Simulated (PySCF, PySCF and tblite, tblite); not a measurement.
# C₇H₁₂S: conformers and averaged spectra, part 4 of 4

PySCF and tblite. Atoms count from 0. The steps go on from the part before.

### Step 16. Single-point energy, conformer 3: r2SCAN/cc-pVDZ

Job settings and geometry (Å):

```
{"job": {"xc": "r2SCAN", "basis": "cc-pVDZ", "kind": "sp"}, "charge": 0, "multiplicity": 1}
C      2.641618    -0.709002    -0.622433
C      2.099123     0.085524     0.286620
C      0.629044     0.224221     0.591524
C     -0.218405    -0.941703     0.063153
C     -1.675114    -0.834866     0.525858
C     -2.355974     0.408631    -0.037637
S     -1.558857     1.929109     0.548290
C      0.132101     1.557747     0.012049
H      3.711270    -0.730704    -0.784329
H      2.066611    -1.379777    -1.246457
H      2.735617     0.742137     0.875478
H      0.512883     0.272616     1.683532
H      0.201814    -1.884607     0.426682
H     -0.190094    -0.960473    -1.031728
H     -2.221034    -1.724336     0.192760
H     -1.712472    -0.804856     1.619636
H     -3.389065     0.463479     0.310427
H     -2.360088     0.378029    -1.131107
H      0.198627     1.539546    -1.079265
H      0.747246     2.379963     0.382238
```

Output:

```text
coarse grid: 72240 points
cycle   1  E = -671.8932555686  dE =  6.546e-01  |g| = 4.696e-01  |ddm| = 8.326e+00
cycle   2  E = -671.8536203906  dE =  3.964e-02  |g| = 6.189e-01  |ddm| = 2.191e+00
cycle   3  E = -671.9576490882  dE = -1.040e-01  |g| = 8.920e-02  |ddm| = 1.128e+00
cycle   4  E = -671.9597468006  dE = -2.098e-03  |g| = 2.485e-02  |ddm| = 1.959e-01
cycle   5  E = -671.9598891423  dE = -1.423e-04  |g| = 1.018e-02  |ddm| = 5.254e-02
cycle   6  E = -671.9599118018  dE = -2.266e-05  |g| = 4.885e-03  |ddm| = 2.042e-02
cycle   7  E = -671.9599184057  dE = -6.604e-06  |g| = 8.614e-04  |ddm| = 7.626e-03
final grid: 154672 points
cycle   8  E = -671.9622269654  dE = -1.091e-06  |g| = 2.041e-03  |ddm| = 1.424e-02
cycle   9  E = -671.9622243600  dE =  2.605e-06  |g| = 3.722e-03  |ddm| = 8.458e-03
cycle  10  E = -671.9622279878  dE = -3.628e-06  |g| = 5.289e-04  |ddm| = 5.490e-03
cycle  11  E = -671.9622280656  dE = -7.780e-08  |g| = 1.085e-04  |ddm| = 9.337e-04
cycle  12  E = -671.9622280687  dE = -3.136e-09  |g| = 2.215e-05  |ddm| = 2.074e-04
cycle  13  E = -671.9622280689  dE = -1.446e-10  |g| = 5.874e-06  |ddm| = 5.732e-05
converged SCF energy = -671.9622280689
```

Run time: 40 s. Hardware: 1 thread of Arm Neoverse V2, shared host; peak memory 0.5 GiB.

Key values: HOMO -5.17 eV, LUMO -0.48 eV; dipole 1.51 D.

### Step 17. Shieldings, conformer 4: KT3/cc-pVDZ

Job settings and geometry (Å):

```
{"job": {"xc": "KT3", "basis": "cc-pVDZ", "grid": 1, "kind": "nmr", "pop": false}, "charge": 0, "multiplicity": 1}
C      2.680972     0.961628    -0.145008
C      1.500419     0.627514     0.350006
C      0.739389    -0.605419    -0.061543
C     -0.295422    -0.275904    -1.157032
C     -1.388384     0.689794    -0.689345
C     -2.202156     0.111316     0.464043
S     -1.172069    -0.190722     1.926370
C      0.064944    -1.264103     1.146618
H      3.197905     1.859887     0.165310
H      3.192277     0.357153    -0.884074
H      1.010060     1.252985     1.091989
H      1.444285    -1.331527    -0.491872
H     -0.758100    -1.209605    -1.495374
H      0.229680     0.164703    -2.009963
H     -0.939083     1.637854    -0.378767
H     -2.058967     0.896023    -1.530796
H     -2.698602    -0.812333     0.152359
H     -2.965896     0.823839     0.780694
H      0.806475    -1.472684     1.920053
H     -0.392872    -2.209720     0.843295
```

Output:

```text
final grid: 72240 points
cycle   1  E = -679.4125223470  dE =  6.958e-01  |g| = 5.230e-01  |ddm| = 8.624e+00
cycle   2  E = -679.3332295292  dE =  7.929e-02  |g| = 7.593e-01  |ddm| = 2.847e+00
cycle   3  E = -679.4946743476  dE = -1.614e-01  |g| = 1.322e-01  |ddm| = 1.541e+00
cycle   4  E = -679.4987328506  dE = -4.059e-03  |g| = 5.277e-02  |ddm| = 2.711e-01
cycle   5  E = -679.4994593790  dE = -7.265e-04  |g| = 1.682e-02  |ddm| = 9.399e-02
cycle   6  E = -679.4995327054  dE = -7.333e-05  |g| = 5.837e-03  |ddm| = 3.312e-02
cycle   7  E = -679.4995420430  dE = -9.338e-06  |g| = 8.917e-04  |ddm| = 1.093e-02
cycle   8  E = -679.4995422559  dE = -2.129e-07  |g| = 3.113e-04  |ddm| = 2.297e-03
cycle   9  E = -679.4995422810  dE = -2.514e-08  |g| = 8.736e-05  |ddm| = 6.485e-04
cycle  10  E = -679.4995422830  dE = -1.933e-09  |g| = 2.882e-05  |ddm| = 1.952e-04
cycle  11  E = -679.4995422831  dE = -1.837e-10  |g| = 1.487e-05  |ddm| = 7.273e-05
converged SCF energy = -679.4995422831

GIAO shielding tensors (ppm)
atom      isotropic    diamagn.    paramagn.     s11        s22        s33       span
  0 C       91.679     252.646    -160.966      1.391    104.206    169.440    168.049
  1 C       63.922     253.210    -189.287    -42.807     65.093    169.481    212.288
  2 C      150.779     246.011     -95.232    136.815    146.714    168.806     31.991
  3 C      155.659     245.910     -90.251    144.370    155.520    167.088     22.718
  4 C      167.861     245.504     -77.643    155.730    169.413    178.441     22.711
  5 C      158.515     245.684     -87.168    149.028    157.746    168.771     19.743
  6 S      587.839    1057.566    -469.727    499.035    542.348    722.133    223.098
  7 C      155.364     245.972     -90.608    142.339    158.047    165.706     23.367
  8 H       26.676      29.284      -2.609     23.891     25.489     30.648      6.757
  9 H       26.608      32.481      -5.873     23.424     25.614     30.787      7.363
 10 H       24.234      33.225      -8.990     19.970     22.775     29.958      9.988
 11 H       29.239      33.102      -3.863     26.244     27.380     34.094      7.850
 12 H       29.975      32.400      -2.425     26.884     28.223     34.818      7.935
 13 H       29.932      32.126      -2.194     25.845     28.823     35.128      9.283
 14 H       29.658      32.333      -2.675     26.819     28.606     33.548      6.729
 15 H       30.109      29.085       1.024     25.299     27.984     37.045     11.746
 16 H       29.017      30.397      -1.381     24.111     27.880     35.060     10.949
 17 H       29.297      29.081       0.215     24.600     27.232     36.059     11.459
 18 H       29.368      30.256      -0.888     24.817     27.623     35.664     10.846
 19 H       28.662      31.180      -2.519     23.504     27.947     34.534     11.030
```

Run time: 26 s. Hardware: 1 thread of Arm Neoverse V2, shared host; peak memory 0.71 GiB.

Key values: HOMO -5.05 eV, LUMO -0.48 eV; dipole 1.57 D.

### Step 18. Single-point energy, conformer 4: r2SCAN/cc-pVDZ

Changed since step 17:

```diff
@@ -1,2 +1,2 @@
-{"job": {"xc": "KT3", "basis": "cc-pVDZ", "grid": 1, "kind": "nmr", "pop": false}, "charge": 0, "multiplicity": 1}
+{"job": {"xc": "r2SCAN", "basis": "cc-pVDZ", "kind": "sp"}, "charge": 0, "multiplicity": 1}
 C      2.680972     0.961628    -0.145008
```

Output:

```text
coarse grid: 72240 points
cycle   1  E = -671.8918769082  dE =  6.564e-01  |g| = 4.693e-01  |ddm| = 8.307e+00
cycle   2  E = -671.8521217895  dE =  3.976e-02  |g| = 6.191e-01  |ddm| = 2.199e+00
cycle   3  E = -671.9557243534  dE = -1.036e-01  |g| = 1.038e-01  |ddm| = 1.146e+00
cycle   4  E = -671.9581901626  dE = -2.466e-03  |g| = 4.220e-02  |ddm| = 2.135e-01
cycle   5  E = -671.9586307703  dE = -4.406e-04  |g| = 1.501e-02  |ddm| = 7.481e-02
cycle   6  E = -671.9586891754  dE = -5.841e-05  |g| = 4.838e-03  |ddm| = 2.766e-02
cycle   7  E = -671.9586954707  dE = -6.295e-06  |g| = 6.782e-04  |ddm| = 8.594e-03
final grid: 154672 points
cycle   8  E = -671.9609433791  dE = -1.472e-06  |g| = 1.645e-03  |ddm| = 1.465e-02
cycle   9  E = -671.9609422520  dE =  1.127e-06  |g| = 2.637e-03  |ddm| = 6.822e-03
cycle  10  E = -671.9609440865  dE = -1.834e-06  |g| = 2.378e-04  |ddm| = 4.204e-03
cycle  11  E = -671.9609441017  dE = -1.527e-08  |g| = 8.333e-05  |ddm| = 5.646e-04
cycle  12  E = -671.9609441034  dE = -1.708e-09  |g| = 2.760e-05  |ddm| = 1.414e-04
cycle  13  E = -671.9609441037  dE = -2.105e-10  |g| = 6.679e-06  |ddm| = 5.371e-05
converged SCF energy = -671.9609441037
```

Wall time 41 s (1 thread of Arm Neoverse V2, shared host); peak memory 0.5 GiB.

In short: HOMO -5.20 eV, LUMO -0.36 eV; dipole 1.71 D.

### Step 19. Boltzmann average: properties at KT3/cc-pVDZ

Job settings and geometry (Å):

```
{"job": {"study": "conf", "smiles": "C=C[C@@H]1CCCSC1", "search": {"seed": 4304, "n_embed": 90, "ff_keep": 18, "window": 2.5, "nmax": 10, "temps": [180, 220, 298.15, 350, 450], "t_ref": 298.15, "order": 0.002, "w0": 100.0}, "level": {"nmr": {"xc": "KT3", "basis": "cc-pVDZ", "grid": 1}, "sp": {"xc": "r2SCAN", "basis": "cc-pVDZ"}, "alter": {"geometry": "GFN1-xTB"}, "change": "KT3/cc-pVDZ; energies r2SCAN/cc-pVDZ; grid level 1; GFN1-xTB geometries", "top": 4}, "kind": "conf"}, "charge": 0, "multiplicity": 1}
C     -3.097595    -0.198257     0.071824
C     -1.900758    -0.460193    -0.428111
C     -0.606728    -0.126011     0.264820
C      0.221067     0.830683    -0.612025
C      1.511565     1.275154     0.082814
C      2.442655     0.098162     0.355970
S      1.684062    -1.099425     1.487683
C      0.171280    -1.418589     0.541918
H     -4.007034    -0.454824    -0.455299
H     -3.230902     0.286951     1.030473
H     -1.798842    -0.949001    -1.394005
H     -0.817098     0.366042     1.224120
H     -0.384907     1.713181    -0.838893
H      0.463095     0.339718    -1.561254
H      2.026834     2.001245    -0.555313
H      1.266720     1.769647     1.028212
H      3.350877     0.443163     0.853355
H      2.725418    -0.389581    -0.581354
H      0.404937    -1.929001    -0.396864
H     -0.429794    -2.088385     1.159409
```

Output:

```text
conformer  sym    E(xTB)   E(DFT)   G(298.15 K)  weight  dipole/D
    1     C1      0.000    0.000    0.000   0.5888    1.652
    2     C1      0.981    0.563    0.745   0.1675    1.694
    3     C1      0.985    0.492    0.703   0.1797    1.511
    4     C1      1.111    1.197    1.315   0.0640    1.709

mean shielding (ppm) by class
class atoms           180 K      220 K   298.15 K      350 K      450 K
  0 C  0             91.915     92.037     92.197     92.265     92.352
  1 C  1             61.766     61.799     61.858     61.892     61.942
  2 C  2            144.311    144.674    145.207    145.462     145.81
  3 C  3             157.78    157.839    157.894    157.908    157.916
  4 C  4            162.055    162.065    162.128    162.177    162.261
  5 C  5            159.194    159.155    159.097    159.069    159.032
  6 S  6            553.274    553.551    554.223    554.647    555.325
  7 C  7              154.7    154.765     154.86    154.904    154.965
  8 H  8             26.869     26.862     26.852     26.847      26.84
  9 H  9              26.66     26.672     26.687     26.693       26.7
 10 H  10            25.898     25.847     25.766     25.725     25.666
 11 H  11            29.429     29.426      29.42     29.417     29.412
 12 H  12            29.848     29.843     29.838     29.836     29.834
 13 H  13            30.553     30.543     30.525     30.515       30.5
 14 H  14            29.628     29.624     29.621     29.619     29.617
 15 H  15            29.949     29.951     29.956     29.958     29.962
 16 H  16            29.365     29.357     29.345     29.338     29.328
 17 H  17            29.148      29.15     29.154     29.157      29.16
 18 H  18            29.262     29.264     29.267     29.268     29.271
 19 H  19            29.345     29.325     29.293     29.277     29.253
```

It took 4.4 min on 1 thread of Arm Neoverse V2, shared host. This counts the runs that the step sums up.

Against the first level, at 298 K (shieldings, ppm; largest changes first):

```
atoms  B3LYP/6-31G*  KT3/cc-pVDZ  change
   S6           525          554     +29
   C0          85.7         92.2    +6.5
   C1          56.9         61.9    +5.0
   C7         153.4        154.9    +1.5
   C5         157.8        159.1    +1.3
   C2         146.1        145.2    -0.9
  H14         30.43        29.62   -0.81
   H9         27.49        26.69   -0.80
   H8         27.64        26.85   -0.79
  H17         29.89        29.15   -0.74
```

Weights: from B3LYP/6-31G* energies 1: 57 %, 2: 16 %, 3: 20 %, 4: 7 %, 5: 1 %; from r2SCAN/cc-pVDZ energies 1: 59 %, 2: 17 %, 3: 18 %, 4: 6 % (with a dispersion term where the level has one and the same thermal terms, so they don't follow from the SCF energies alone). Times: 1.8 min and 4.4 min.

### Step 20. Outcome

The summary covers parts 1 to 4.

| quantity | value |
| --- | --- |
| conformers | 5; the first in weight is no. 1 (C1), 57 % at 298 K |
| root-mean-square dipole | 1.79 D |
| averaged 13C shifts (B3LYP/6-31G*) | 135.0, 106.3, 45.8, 38.5, 34.6, 34.1, 29.9 ppm |
| averaged 1H shifts (B3LYP/6-31G*) | 6.04, 5.01, 4.87, 2.62, 2.57, 2.55, 2.53, 2.43, 2.07, 1.96, 1.93, 1.35 ppm |

In words: Conformer 1 leads with 57 % at 298 K, and its share goes from 73 % at 180 K to 46 % at 450 K. Among conformers over 5 %, H10 differs by 1.65 ppm, while the average moves by 0.19 ppm from 180 to 450 K. Going from B3LYP/6-31G* to KT3/cc-pVDZ moves S6 most, by 29 ppm of raw shielding (the geometries differ too); the energies behind both averages, dispersion terms included where typed, rank the same conformer first.
